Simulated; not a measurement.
# InAs (wurtzite): the structure under pressure, part 2 of 4

Aim: for InAs (wurtzite), follow the structure under pressure.

DFT LDA, scalar-relativistic, plane waves, PAW. Earlier steps stand in the parts before.

### Step 4. Cell and atoms relaxed at 6 GPa

It takes the final geometry of step 3.

Input file input.yaml:

```yaml
crystal:
  lattice:
    - [4.185774501, 0.0, 0.0]
    - [-2.0928872505, 3.6249870524, 0.0]
    - [0.0, 0.0, 6.8886649236]
  atoms:
    - { symbol: In, position: [0.3333333333, 0.6666666667, 0.0005633281] }
    - { symbol: In, position: [0.6666666667, 0.3333333333, 0.5005633281] }
    - { symbol: As, position: [0.3333333333, 0.6666666667, 0.3744366719] }
    - { symbol: As, position: [0.6666666667, 0.3333333333, 0.8744366719] }
scf:
  occupations: { method: gaussian, width: 0.02 }
output:
  forces: true
  stress: true
  eigenvalues: true
hamiltonian:
  xc: lda
basis:
  ecutwfc: 500
kpoints:
  mp_grid: { grid: [12, 12, 8] }
relax:
  f_tol: 0.002
  max_steps: 60
  cell: { stress_tol: 0.02, p_target: 6 }
```

Run with:

```sh
dft run input.yaml --threads 4 --pin off --max-ram 10240MiB --backend cpu --events-out ev --progress --plain --runs-dir out
```

Log:

```text
Warning: RAYON_NUM_THREADS=4 ignored (pool sized by the plan → 4); use --threads N
Engine: dft, aarch64-unknown-linux-gnu
Pseudopotentials: kind: paw
Pseudopotential: In, paw, valence charge 13, recommended cutoff 420 eV (normal), In.paw
Pseudopotential: As, paw, valence charge 15, recommended cutoff 420 eV (normal), As.paw
Functional definition: SPW92
  exchange = slater_x
  correlation = pw_c
Crystal: 4 atoms, lattice volume = 104.524 Å³
Basis set: ecut = 500 eV, 2671 PW (Γ)
Bands: 34, of which v1, the nominal top of the filled ones, is band 28 counted from 1 (27 counted from 0)
Symmetry: 12 space group operations
Space group: P63mc (ITA 186), of the structure as read, at distance tolerance 4.7e-5 Å
k-points: 95 of 1152 (time reversal used)
Non-local potential: In, projectors of the file, l = 0: 2, l = 1: 2, l = 2: 2, l = 3: 2
Non-local potential: As, projectors of the file, l = 0: 2, l = 1: 2, l = 2: 3, l = 3: 1
PAW form: soft (Blöchl's): semilocal exchange-correlation on the pseudo side does not see the compensation charge
PAW frozen core: In, regenerated for the run's functional, and the local potential with it (the file was generated under x = pbe(κ = 0.804, μ = 0.2195149727645171), c = pbe(β = 0.06672455060314922))
PAW frozen core: As, regenerated for the run's functional, and the local potential with it (the file was generated under x = pbe(κ = 0.804, μ = 0.2195149727645171), c = pbe(β = 0.06672455060314922))
PAW one-centre angular grid: In, 590 points (default); XC on 64 Gauss nodes
PAW one-centre angular grid: As, 590 points (default); XC on 64 Gauss nodes
Initial density: superposition of atomic densities (neutral atoms: chi_scale 0, normalization atom), corrected by the library's trained network
Initial wavefunctions: pseudopotential atomic-orbital guess
Functional: x = slater, c = lda
SCF iter   1: F=—  HF=-20462.431107 eV  |F-HF|=—  |Δ(HF+E_count)|=         —  Δρ=7.06e-3  dr2=3.62e-2  ethr=1.77e-3  ⟨swp⟩=7.0  Hψ=14463  notcnv=0
preconditioner: auto → Kerker (q_TF=auto, 2.459 Å⁻¹)  [metal: Δε(μ)=0.000 eV  Ē_g=14.075 eV  σ=0.020 eV  W_gap=0.00  n_scr=22 (ndim 8)  ℏωp=21.8 eV  f_vac=0.081  D(μ)=0.10/eV (n_scr^D=0)]
SCF iter   2: F=—  HF=-20462.420290 eV  |F-HF|=—  |Δ(HF+E_count)|=   1.08e-2  Δρ=3.44e-3  dr2=1.04e-2  ethr=6.47e-5  ⟨swp⟩=3.0  Hψ=6426  notcnv=0  defer=139
preconditioner: auto → Resta (q_TF=auto, 2.459 Å⁻¹)  ε∞=3.4  [insulator: Δε(μ)=0.646 eV  Ē_g=14.106 eV  σ=0.020 eV  W_gap=0.50  n_scr=22 (ndim 8)  ℏωp=21.8 eV  f_vac=0.080  D(μ)=0.10/eV (n_scr^D=0)  ε∞_Penn≈3.4]
SCF iter   3: F=—  HF=-20462.417399 eV  |F-HF|=—  |Δ(HF+E_count)|=   2.89e-3  Δρ=7.38e-4  dr2=6.14e-4  ethr=1.85e-5  ⟨swp⟩=2.1  Hψ=4260  notcnv=0  defer=139
SCF iter   4: F=—  HF=-20462.417375 eV  |F-HF|=—  |Δ(HF+E_count)|=   2.50e-5  Δρ=1.92e-4  dr2=4.58e-5  ethr=1.10e-6  ⟨swp⟩=2.4  Hψ=4577  notcnv=0  defer=139
SCF iter   5: F=—  HF=-20462.417379 eV  |F-HF|=—  |Δ(HF+E_count)|=   4.66e-6  Δρ=6.12e-5  dr2=6.13e-6  ethr=8.17e-8  ⟨swp⟩=2.0  Hψ=5752  notcnv=0  defer=139
SCF iter   6: F=—  HF=-20462.417378 eV  |F-HF|=—  |Δ(HF+E_count)|=   1.46e-6  Δρ=2.06e-5  dr2=4.98e-7  ethr=1.09e-8  ⟨swp⟩=2.0  Hψ=5752  notcnv=0  defer=139
SCF iter   7: F=-20462.417378 eV  HF=-20462.417378 eV  |F-HF|=1.64e-10  |Δ(HF+E_count)|=   1.75e-7  Δρ=3.97e-6  dr2=1.73e-8  ethr=1.79e-10  ⟨swp⟩=9.3  Hψ=13769  notcnv=0
SCF 1 converged in 7 iterations: F = -20462.417378 eV  dr2 = 1.73e-8
relax step   1: F+E_penalty+E_count = -20462.41737792 eV  Δ(F+E_penalty+E_count) = +0.000e0 eV  max|allowed force component| = 7.941e-4 eV/Å  Δτ_max = 0.0000 Å  P = +2.996 GPa  Ω = 104.524 Å³  (7 SCF iters, dr2 threshold 1.00e-7 eV, accepted)
Crystal: 4 atoms, lattice volume = 98.308 Å³
Basis set: ecut = 500 eV, 2539 PW (Γ)
Initial density: handed on by an earlier stage of this run
Initial wavefunctions: those handed on with the density
iter 1 solved again at ethr=1.61e-5 eV; its pass at ethr=3.10e-3 eV (dr2=8.99e-3 eV) is discarded
SCF iter   1: F=—  HF=-20462.209359 eV  |F-HF|=—  |Δ(HF+E_count)|=         —  Δρ=2.48e-3  dr2=8.93e-3  ethr=1.61e-5  ⟨swp⟩=2.1  Hψ=17274  notcnv=0
preconditioner: auto → Resta (q_TF=auto, 2.484 Å⁻¹)  ε∞=3.4  [insulator: Δε(μ)=0.222 eV  Ē_g=14.391 eV  σ=0.020 eV  W_gap=1.00  n_scr=22 (ndim 8)  ℏωp=22.5 eV  f_vac=0.050  D(μ)=0.00/eV (n_scr^D=0)  ε∞_Penn≈3.4]
SCF iter   2: F=—  HF=-20462.207196 eV  |F-HF|=—  |Δ(HF+E_count)|=   2.16e-3  Δρ=1.34e-3  dr2=2.31e-3  ethr=1.59e-5  ⟨swp⟩=2.0  Hψ=4275  notcnv=0
SCF iter   3: F=—  HF=-20462.206751 eV  |F-HF|=—  |Δ(HF+E_count)|=   4.45e-4  Δρ=3.19e-4  dr2=1.70e-4  ethr=4.13e-6  ⟨swp⟩=3.0  Hψ=6216  notcnv=0
SCF iter   4: F=—  HF=-20462.206697 eV  |F-HF|=—  |Δ(HF+E_count)|=   5.34e-5  Δρ=1.39e-4  dr2=2.74e-5  ethr=3.04e-7  ⟨swp⟩=2.0  Hψ=5890  notcnv=0
SCF iter   5: F=—  HF=-20462.206701 eV  |F-HF|=—  |Δ(HF+E_count)|=   4.09e-6  Δρ=2.96e-5  dr2=1.07e-6  ethr=4.90e-8  ⟨swp⟩=2.5  Hψ=3878  notcnv=0
SCF iter   6: F=-20462.206702 eV  HF=-20462.206702 eV  |F-HF|=6.23e-9  |Δ(HF+E_count)|=   5.06e-7  Δρ=9.60e-6  dr2=7.50e-8  ethr=7.14e-10  ⟨swp⟩=6.2  Hψ=13126  notcnv=0
SCF 2 converged in 6 iterations: F = -20462.206702 eV  dr2 = 7.50e-8
relax step   2: F+E_penalty+E_count = -20462.20670190 eV  Δ(F+E_penalty+E_count) = +2.107e-1 eV  max|allowed force component| = 5.959e-3 eV/Å  Δτ_max = 0.0012 Å  P = +8.168 GPa  Ω = 98.308 Å³  energy of the carried Pulay correction = +3.719e-4 eV  (6 SCF iters, dr2 threshold 4.00e-7 eV, accepted)
Crystal: 4 atoms, lattice volume = 100.819 Å³
Basis set: ecut = 500 eV, 2551 PW (Γ)
iter 1 solved again at ethr=2.96e-6 eV; its pass at ethr=3.10e-3 eV (dr2=1.66e-3 eV) is discarded
SCF iter   1: F=—  HF=-20462.316630 eV  |F-HF|=—  |Δ(HF+E_count)|=         —  Δρ=1.04e-3  dr2=1.65e-3  ethr=2.96e-6  ⟨swp⟩=2.0  Hψ=18521  notcnv=0
preconditioner: auto → Resta (q_TF=auto, 2.474 Å⁻¹)  ε∞=3.4  [insulator: Δε(μ)=0.068 eV  Ē_g=14.284 eV  σ=0.020 eV  W_gap=0.98  n_scr=22 (ndim 8)  ℏωp=22.2 eV  f_vac=0.069  D(μ)=0.01/eV (n_scr^D=0)  ε∞_Penn≈3.4]
SCF iter   2: F=—  HF=-20462.316236 eV  |F-HF|=—  |Δ(HF+E_count)|=   3.94e-4  Δρ=5.61e-4  dr2=4.16e-4  ethr=2.95e-6  ⟨swp⟩=2.0  Hψ=3726  notcnv=0
SCF iter   3: F=—  HF=-20462.316161 eV  |F-HF|=—  |Δ(HF+E_count)|=   7.44e-5  Δρ=1.45e-4  dr2=3.69e-5  ethr=7.43e-7  ⟨swp⟩=2.1  Hψ=5674  notcnv=0
SCF iter   4: F=—  HF=-20462.316150 eV  |F-HF|=—  |Δ(HF+E_count)|=   1.14e-5  Δρ=6.31e-5  dr2=5.80e-6  ethr=6.59e-8  ⟨swp⟩=2.0  Hψ=5890  notcnv=0
SCF iter   5: F=-20462.316151 eV  HF=-20462.316151 eV  |F-HF|=4.19e-8  |Δ(HF+E_count)|=   9.77e-7  Δρ=1.42e-5  dr2=2.42e-7  ethr=7.14e-10  ⟨swp⟩=3.7  Hψ=11722  notcnv=0
SCF 3 converged in 5 iterations: F = -20462.316151 eV  dr2 = 2.42e-7
relax step   3: F+E_penalty+E_count = -20462.31615100 eV  Δ(F+E_penalty+E_count) = -1.094e-1 eV  max|allowed force component| = 5.584e-4 eV/Å  Δτ_max = 0.0003 Å  P = +5.866 GPa  Ω = 100.819 Å³  energy of the carried Pulay correction = +2.189e-4 eV  (5 SCF iters, dr2 threshold 4.00e-7 eV, accepted)
Crystal: 4 atoms, lattice volume = 100.667 Å³
iter 1 solved again at ethr=1.18e-8 eV; its pass at ethr=3.10e-3 eV (dr2=6.63e-6 eV) is discarded
SCF iter   1: F=—  HF=-20462.310515 eV  |F-HF|=—  |Δ(HF+E_count)|=         —  Δρ=6.84e-5  dr2=6.14e-6  ethr=1.18e-8  ⟨swp⟩=3.0  Hψ=15967  notcnv=0
preconditioner: auto → Resta (q_TF=auto, 2.474 Å⁻¹)  ε∞=3.4  [insulator: Δε(μ)=0.084 eV  Ē_g=14.287 eV  σ=0.020 eV  W_gap=1.00  n_scr=22 (ndim 8)  ℏωp=22.2 eV  f_vac=0.065  D(μ)=0.00/eV (n_scr^D=0)  ε∞_Penn≈3.4]
SCF iter   2: F=—  HF=-20462.310513 eV  |F-HF|=—  |Δ(HF+E_count)|=   1.57e-6  Δρ=3.63e-5  dr2=1.40e-6  ethr=1.10e-8  ⟨swp⟩=2.1  Hψ=3753  notcnv=0
SCF iter   3: F=—  HF=-20462.310513 eV  |F-HF|=—  |Δ(HF+E_count)|=   3.14e-7  Δρ=8.71e-6  dr2=1.01e-7  ethr=2.49e-9  ⟨swp⟩=2.2  Hψ=5815  notcnv=0
SCF iter   4: F=-20462.310513 eV  HF=-20462.310513 eV  |F-HF|=1.55e-9  |Δ(HF+E_count)|=   4.09e-8  Δρ=3.19e-6  dr2=1.26e-8  ethr=9.74e-11  ⟨swp⟩=5.3  Hψ=11227  notcnv=0
SCF 4 converged in 4 iterations: F = -20462.310513 eV  dr2 = 1.26e-8
relax step   4: F+E_penalty+E_count = -20462.31051287 eV  Δ(F+E_penalty+E_count) = +5.638e-3 eV  max|allowed force component| = 3.151e-4 eV/Å  Δτ_max = 0.0002 Å  P = +5.998 GPa  Ω = 100.667 Å³  energy of the carried Pulay correction = +2.281e-4 eV  (4 SCF iters, dr2 threshold 5.46e-8 eV, accepted)
Initial wavefunctions: pseudopotential atomic-orbital guess (no wavefunctions were taken with the density)
iter 1 solved again at ethr=5.30e-8 eV; its pass at ethr=3.10e-3 eV (dr2=2.97e-5 eV) is discarded
SCF iter   1: F=—  HF=-20462.310293 eV  |F-HF|=—  |Δ(HF+E_count)|=         —  Δρ=1.76e-5  dr2=4.58e-8  ethr=5.30e-8  ⟨swp⟩=3.5  Hψ=21811  notcnv=0
preconditioner: auto → Resta (q_TF=auto, 2.474 Å⁻¹)  ε∞=3.4  [insulator: Δε(μ)=0.083 eV  Ē_g=14.288 eV  σ=0.020 eV  W_gap=1.00  n_scr=22 (ndim 8)  ℏωp=22.2 eV  f_vac=0.064  D(μ)=0.00/eV (n_scr^D=0)  ε∞_Penn≈3.4]
SCF iter   2: F=—  HF=-20462.310292 eV  |F-HF|=—  |Δ(HF+E_count)|=   8.29e-7  Δρ=9.01e-6  dr2=1.34e-8  ethr=8.18e-11  ⟨swp⟩=2.5  Hψ=5972  notcnv=0
SCF iter   3: F=—  HF=-20462.310293 eV  |F-HF|=—  |Δ(HF+E_count)|=   1.43e-8  Δρ=1.43e-6  dr2=1.11e-9  ethr=2.39e-11  ⟨swp⟩=2.6  Hψ=4823  notcnv=0
SCF iter   4: F=—  HF=-20462.310293 eV  |F-HF|=—  |Δ(HF+E_count)|=  1.67e-10  Δρ=3.14e-7  dr2=1.37e-10  ethr=1.99e-12  ⟨swp⟩=2.1  Hψ=5804  notcnv=0
SCF iter   5: F=—  HF=-20462.310293 eV  |F-HF|=—  |Δ(HF+E_count)|=    0.00e0  Δρ=1.36e-7  dr2=1.32e-11  ethr=1.00e-12  ⟨swp⟩=2.0  Hψ=4167  notcnv=0
SCF iter   6: F=-20462.310293 eV  HF=-20462.310293 eV  |F-HF|=3.64e-12  |Δ(HF+E_count)|=  7.28e-12  Δρ=2.62e-8  dr2=6.14e-13  ethr=1.00e-12  ⟨swp⟩=5.5  Hψ=12395  notcnv=0
SCF 5 converged in 6 iterations: F = -20462.310293 eV  dr2 = 6.14e-13
relax step   5: F+E_penalty+E_count = -20462.31029251 eV  Δ(F+E_penalty+E_count) = +2.204e-4 eV  max|allowed force component| = 3.149e-4 eV/Å  Δτ_max = 0.0000 Å  P = +5.997 GPa  Ω = 100.667 Å³  stress off target by 5.13e-3 GPa  SCF on the basis re-selected at this cell (its energy is not comparable with the rows above)  (6 SCF iters)
basis re-selected at this cell: Δ(F+E_penalty+E_count) = +2.204e-4 eV, ΔP = -0.000 GPa vs the last step (what re-selecting the basis moved, of the pressure what is left beyond the Pulay correction that the steps carried, after the strain that the cell walked since its last selection, with what the two solves' SCF thresholds leave and, on support functions, any second-order correction that the steps lacked; it is no measure of the basis error at this ecutwfc). The dense FFT grid was sized anew with the basis: this SCF ran on 32×32×50 points, the steps before it on 32×32×54, so part of this shift can come from that change (see relax.cell in the input reference). This SCF's stress stands 5.13e-3 GPa from its target on what of the cell is left free (relax.cell.stress_tol is 2.00e-2 GPa) and its largest allowed force component is 3.15e-4 eV/Å (relax.f_tol is 2.00e-3 eV/Å): within both
SCF converged after 6 iterations
Free energy (F): -20462.310293 eV
Harris-Foulkes:  -20462.310293 eV  (|F-HF|=3.64e-12)
Internal energy: -20462.310292 eV  (E = F + TS)
E sigma→0 (E₀):  -20462.310292 eV
Entropy (-TS):   -0.000000 eV (-0.000 meV/atom)
Fermi energy:    8.965406 eV
--- Per-component energies (eV) ---
  E_band       = -582.297874
  E_kinetic    = 702.559172
  E_local      = -6330.667518  (includes V_loc(G=0)·N_el)
  E_nonlocal   = -589.567649
  E_hartree    = 3078.140576
  E_xc         = -587.769579
  E_vxc        = -365.011833  (∫ρ·V_xc dr)
  E_paw        = -11540.112092  (= ΣΔE_a)
  E_vpaw       = -155.891181  (= ΣTr[D̂ρ^β])
  E_aug_tail   = 0.000004  (compensation charges beyond the density's cutoff)
  E_ewald      = -5199.612738
  E_core_change = 4.719533  (= ΣΔE_core)
  E_smearing   = -0.000000  (= −TS)
  E_closure    = -0.000000  (closes the sum)
  Σ components = -20462.310293   (vs F -20462.310293, Δ=0.00e0)
--- Forces (eV/Å), atoms counted from 1 ---
  atom   1  In     0.00000000     0.00000000    -0.00031484
  atom   2  In     0.00000000    -0.00000000    -0.00031484
  atom   3  As     0.00000000     0.00000000     0.00031487
  atom   4  As    -0.00000000    -0.00000000     0.00031487
  max |Σ_I F_I| component: 4.67e-8 eV/Å
--- Stress (GPa, compression-positive) ---
        5.994867      -0.000000      -0.000000
        0.000000       5.994867       0.000000
       -0.000000       0.000000       6.002338
  P = ⅓ Tr σ = 5.9974 GPa (59.974 kbar)
--- Band table (eV; the first three rows and the last of 95) ---
  k-point 0: bands = ["-26.4272", "-26.4270", "-26.4238", "-26.4238", "-26.4237", "-26.4237", "-26.4132", "-26.4132", "-26.4127", "-26.4127", "-5.9090", "-5.7206", "-5.7119", "-5.7119", "-5.6833", "-5.6833", "-5.5629", "-5.5629", "-5.5312", "-5.5312", "-3.7405", "-1.9503", "2.4794", "7.7060", "7.7060", "8.7426", "8.9222", "8.9222", "9.0056", "9.6758", "12.6141", "12.6141", "12.9220", "14.3415"]
  k-point 1: bands = ["-26.4272", "-26.4270", "-26.4238", "-26.4238", "-26.4237", "-26.4237", "-26.4132", "-26.4132", "-26.4127", "-26.4127", "-5.9027", "-5.7290", "-5.7111", "-5.7111", "-5.6847", "-5.6847", "-5.5614", "-5.5614", "-5.5322", "-5.5322", "-3.6920", "-2.0596", "2.6720", "7.7433", "7.7433", "7.8711", "8.8624", "8.8624", "9.7176", "9.7676", "12.6645", "12.6645", "12.8393", "14.2369"]
  k-point 2: bands = ["-26.4272", "-26.4270", "-26.4238", "-26.4238", "-26.4238", "-26.4238", "-26.4131", "-26.4131", "-26.4127", "-26.4127", "-5.8846", "-5.7524", "-5.7086", "-5.7086", "-5.6884", "-5.6884", "-5.5574", "-5.5574", "-5.5350", "-5.5350", "-3.5495", "-2.3355", "3.1954", "6.8458", "7.8522", "7.8522", "8.7007", "8.7007", "9.8411", "10.3578", "12.8093", "12.8093", "12.8433", "13.9743"]
  k-point 94: bands = ["-26.4267", "-26.4267", "-26.4238", "-26.4238", "-26.4238", "-26.4238", "-26.4127", "-26.4127", "-26.4126", "-26.4126", "-5.9406", "-5.9406", "-5.6487", "-5.6487", "-5.6446", "-5.6446", "-5.5546", "-5.5546", "-5.5517", "-5.5517", "-1.4073", "-1.4073", "2.6042", "2.6042", "5.1676", "5.1676", "7.1718", "7.1718", "11.0516", "11.0516", "13.3414", "13.3414", "14.7050", "14.7050"]
--- Relaxed structure (4 steps of the walk, 4 accepted, 1 SCFs on fresh bases) ---
  F+E_penalty+E_count = -20462.31029251 eV   max|allowed force component| = 3.149e-4 eV/Å   (the final SCF, on the basis selected at the relaxed cell)
  cell:  # Å, volume = 100.6666 Å³
    - [4.132087385401344, 0.0, 0.0]
    - [-2.066043692700672, 3.578492646414784, 0.0]
    - [0.0, 0.0, 6.8079400198830164]
  atoms:
    - { symbol: In, position: [0.33333333333333337, 0.6666666666666667, 0.0007564454800258837] }
    - { symbol: In, position: [0.6666666666666667, 0.33333333333333337, 0.5007564454800258] }
    - { symbol: As, position: [0.33333333333333337, 0.6666666666666667, 0.37424355451997415] }
    - { symbol: As, position: [0.6666666666666667, 0.33333333333333337, 0.874243554519974] }
```

Run time: 58 s. Hardware: 4 threads of Arm Neoverse V1, shared host; peak memory 0.66 GiB.

Step by step:

```csv
step,E - E(step 1) (eV/cell),largest force component (eV/Å),pressure (GPa),volume (Å³)
1,0.0000,0.0008,3.00,104.52
2,0.2107,0.0060,8.17,98.31
3,0.1012,0.0006,5.87,100.82
4,0.1069,0.0003,6.00,100.67
5,0.1071,0.0003,6.00,100.67
```

Step 1 is the start. Step 5 repeats the geometry before it on a plane-wave basis chosen anew for that cell, so its energy need not be comparable with the rows above.

«Before» is this run's own start.

|  | before | after | change |
| --- | --- | --- | --- |
| a (Å) | 4.186 | 4.132 | -1.3 % |
| b (Å) | 4.186 | 4.132 | -1.3 % |
| c (Å) | 6.889 | 6.808 | -1.2 % |
| volume (Å³/atom) | 26.13 | 25.17 | -3.7 % |
| shortest distance (Å) | 2.568 | 2.536 | -1.2 % |
| space group (0.01 Å) | P6_3mc | P6_3mc | same |

The run keeps the 12 symmetry operations of the start, so it could not have lowered the symmetry.

(Part 2 of 4 ends here.)
